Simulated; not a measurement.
# C7H7NO2: geometry at several levels

Wanted for C7H7NO2: geometry at several levels.

Method: the levels named in each step.

### Step 1. The system as given

Bond lengths (14 of 17 bonds, heavy atoms first): C1–C2 1.496 Å, C2–C3 1.393 Å, C3–C4 1.386 Å, C4–C5 1.382 Å, C5–C6 1.389 Å, C6–N7 1.441 Å, N7–O8 1.213 Å, N7–O9 1.213 Å, C2–C10 1.387 Å, C6–C10 1.388 Å, C1–H11 1.090 Å, C1–H12 1.087 Å, C1–H13 1.087 Å, C3–H14 1.080 Å. Angles (14 of 27 angles, heavy atoms first): C1–C2–C3 120.8°, C1–C2–C10 120.7°, C3–C2–C10 118.5°, C2–C3–C4 121.3°, C3–C4–C5 120.2°, C4–C5–C6 118.6°, C5–C6–N7 119.3°, C5–C6–C10 121.4°, N7–C6–C10 119.2°, C6–N7–O8 117.7°, C6–N7–O9 117.8°, O8–N7–O9 124.5°, C2–C10–C6 119.9°, C2–C1–H11 109.8°.

Structure file:

```xyz
17

C    -3.2122   -0.4864    0.1249
C    -1.8528    0.1382    0.1220
C    -1.6966    1.5078    0.3193
C    -0.4414    2.0944    0.3354
C     0.6898    1.3217    0.1547
C     0.5375   -0.0453   -0.0398
N     1.7071   -0.8665   -0.2281
O     2.7901   -0.3211   -0.1977
O     1.5406   -2.0550   -0.4046
C    -0.7176   -0.6388   -0.0573
H    -3.4764   -0.7901    1.1381
H    -3.9640    0.2187   -0.2214
H    -3.2343   -1.3704   -0.5069
H    -2.5737    2.1228    0.4596
H    -0.3468    3.1585    0.4867
H     1.6799    1.7497    0.1587
H    -0.7906   -1.7047   -0.2140
```

### Step 2. A rough first relaxation, PBE-D4/def2-SVP

This run stands in another session on the same molecule. It ended at:

```xyz
17

C    -3.2398   -0.4948    0.1294
C    -1.8720    0.1390    0.1197
C    -1.7086    1.5273    0.3176
C    -0.4359    2.1194    0.3400
C     0.7121    1.3373    0.1621
C     0.5428   -0.0380   -0.0374
N     1.7475   -0.8858   -0.2351
O     2.8435   -0.3271   -0.2040
O     1.5706   -2.0902   -0.4162
C    -0.7178   -0.6449   -0.0625
H    -3.5240   -0.8042    1.1582
H    -4.0180    0.2078   -0.2275
H    -3.2730   -1.4027   -0.5039
H    -2.6014    2.1577    0.4547
H    -0.3386    3.2045    0.4942
H     1.7262    1.7577    0.1687
H    -0.7750   -1.7296   -0.2284
```

### Step 3. Relaxation, HF/STO-3G

input.yaml

```yaml
crystal:
  periodic: [false, false, false]
  atoms:
    - { symbol: C, position_ang: [-3.23980339, -0.49484589, 0.12936435] }
    - { symbol: C, position_ang: [-1.87203207, 0.13897338, 0.119729] }
    - { symbol: C, position_ang: [-1.7086166, 1.52729285, 0.31763358] }
    - { symbol: C, position_ang: [-0.43589445, 2.11940651, 0.34003978] }
    - { symbol: C, position_ang: [0.71214993, 1.33734568, 0.16205157] }
    - { symbol: C, position_ang: [0.54276313, -0.03796409, -0.0373646] }
    - { symbol: "N", position_ang: [1.74748296, -0.88575042, -0.23509852] }
    - { symbol: O, position_ang: [2.84349775, -0.3270788, -0.20403248] }
    - { symbol: O, position_ang: [1.57062731, -2.09024429, -0.41616088] }
    - { symbol: C, position_ang: [-0.71782144, -0.64492397, -0.06254834] }
    - { symbol: H, position_ang: [-3.52397111, -0.80419392, 1.15823288] }
    - { symbol: H, position_ang: [-4.01803493, 0.2078303, -0.22745196] }
    - { symbol: H, position_ang: [-3.27300518, -1.40265273, -0.50388488] }
    - { symbol: H, position_ang: [-2.60140661, 2.15767732, 0.45468566] }
    - { symbol: H, position_ang: [-0.33857156, 3.20452383, 0.49422497] }
    - { symbol: H, position_ang: [1.72618927, 1.75766312, 0.16866134] }
    - { symbol: H, position_ang: [-0.77500299, -1.72964887, -0.22844144] }
basis:
  gaussian: { orbitals: STO-3G }
hamiltonian:
  xc: hf
relax:
  f_tol: 0.004
  max_steps: 150
```

The run is started by

```console
> dft run input.yaml --threads 4 --pin off --max-ram 10240MiB --backend cpu --events-out ev --progress --plain --runs-dir out
```

The program printed (excerpt; [...] marks lines left out):

```text
Warning: RAYON_NUM_THREADS=4 ignored (pool sized by the plan → 4); use --threads N
[...]
Functional definition: HF
[...]
900 factors; integrals over basis functions are off by at most 1.7e-5 eV
[...]
mean field -12712.42686313 eV, -467.1730704277 hartree, gradient 2.4e-5 eV, S^2 0.000000; 0 other end points of the search recorded, 0 dependent functions left out
[...]
reference -12712.42686313 eV, -467.1730704277 hartree; 36, 36 occupied and 21, 21 virtual orbitals, 900 factors
relax step   1: F+E_penalty+E_count = -12712.42686313 eV  Δ(F+E_penalty+E_count) = +0.000e0 eV  max|allowed force component| = 4.483e0 eV/Å  Δτ_max = 0.0000 Å  (40 SCF iters, accepted)
[...]
Atom 9 at    -0.721567    -0.631396    -0.055714 Å, force    -0.001325     0.000858    -0.000620 eV/Å
Atom 10 at    -3.522803    -0.790826     1.140015 Å, force    -0.000104     0.000267    -0.000007 eV/Å
Atom 11 at    -3.993907     0.208389    -0.229082 Å, force     0.000056    -0.000107    -0.000243 eV/Å
Atom 12 at    -3.265536    -1.376091    -0.498852 Å, force     0.000052    -0.000065     0.000246 eV/Å
Atom 13 at    -2.581757     2.136894     0.460965 Å, force    -0.000090    -0.000126     0.000075 eV/Å
Atom 14 at    -0.353125     3.175957     0.491107 Å, force     0.000122    -0.000140     0.000189 eV/Å
Atom 15 at     1.683919     1.760511     0.164298 Å, force     0.000046    -0.000030     0.000171 eV/Å
Atom 16 at    -0.785725    -1.700881    -0.214130 Å, force     0.000073    -0.000056     0.000107 eV/Å
Dipole moment:    -0.744953     0.442155     0.115627 e Å
```

Wall time 29 s (4 threads of Intel Xeon at 2.50GHz (Skylake/Cascade Lake), shared host); peak memory 0.15 GiB.

Step by step:

```csv
step,energy from step 1 (eV),largest force component (eV/Å)
1,0.0000,4.4831
2,-0.3312,0.3298
3,-0.3340,0.0972
4,-0.3341,0.0917
5,-0.3344,0.0153
6,-0.3344,0.0087
7,-0.3344,0.0023
```

Step 1 is the start.

Before: Bond lengths (14 of 17 bonds, heavy atoms first): C1–C2 1.508 Å, C2–C3 1.412 Å, C3–C4 1.404 Å, C4–C5 1.400 Å, C5–C6 1.400 Å, C6–N7 1.486 Å, N7–O8 1.231 Å, N7–O9 1.231 Å, C2–C10 1.407 Å, C6–C10 1.399 Å, C1–H11 1.111 Å, C1–H12 1.108 Å, C1–H13 1.107 Å, C3–H14 1.101 Å. Angles (14 of 27 angles, heavy atoms first): C1–C2–C3 121.2°, C1–C2–C10 120.7°, C3–C2–C10 118.1°, C2–C3–C4 121.5°, C3–C4–C5 120.4°, C4–C5–C6 117.9°, C5–C6–N7 118.8°, C5–C6–C10 122.5°, N7–C6–C10 118.7°, C6–N7–O8 117.4°, C6–N7–O9 117.5°, O8–N7–O9 125.2°, C2–C10–C6 119.7°, C2–C1–H11 110.8°.

After: Bond lengths (14 of 17 bonds, heavy atoms first): C1–C2 1.527 Å, C2–C3 1.394 Å, C3–C4 1.388 Å, C4–C5 1.385 Å, C5–C6 1.386 Å, C6–N7 1.508 Å, N7–O8 1.278 Å, N7–O9 1.278 Å, C2–C10 1.391 Å, C6–C10 1.386 Å, C1–H11 1.089 Å, C1–H12 1.086 Å, C1–H13 1.086 Å, C3–H14 1.083 Å. Angles (14 of 27 angles, heavy atoms first): C1–C2–C3 120.9°, C1–C2–C10 120.6°, C3–C2–C10 118.5°, C2–C3–C4 121.4°, C3–C4–C5 120.2°, C4–C5–C6 118.1°, C5–C6–N7 118.9°, C5–C6–C10 122.4°, N7–C6–C10 118.7°, C6–N7–O8 117.9°, C6–N7–O9 118.0°, O8–N7–O9 124.0°, C2–C10–C6 119.4°, C2–C1–H11 110.5°.

(Part 1 of 3 ends here.)
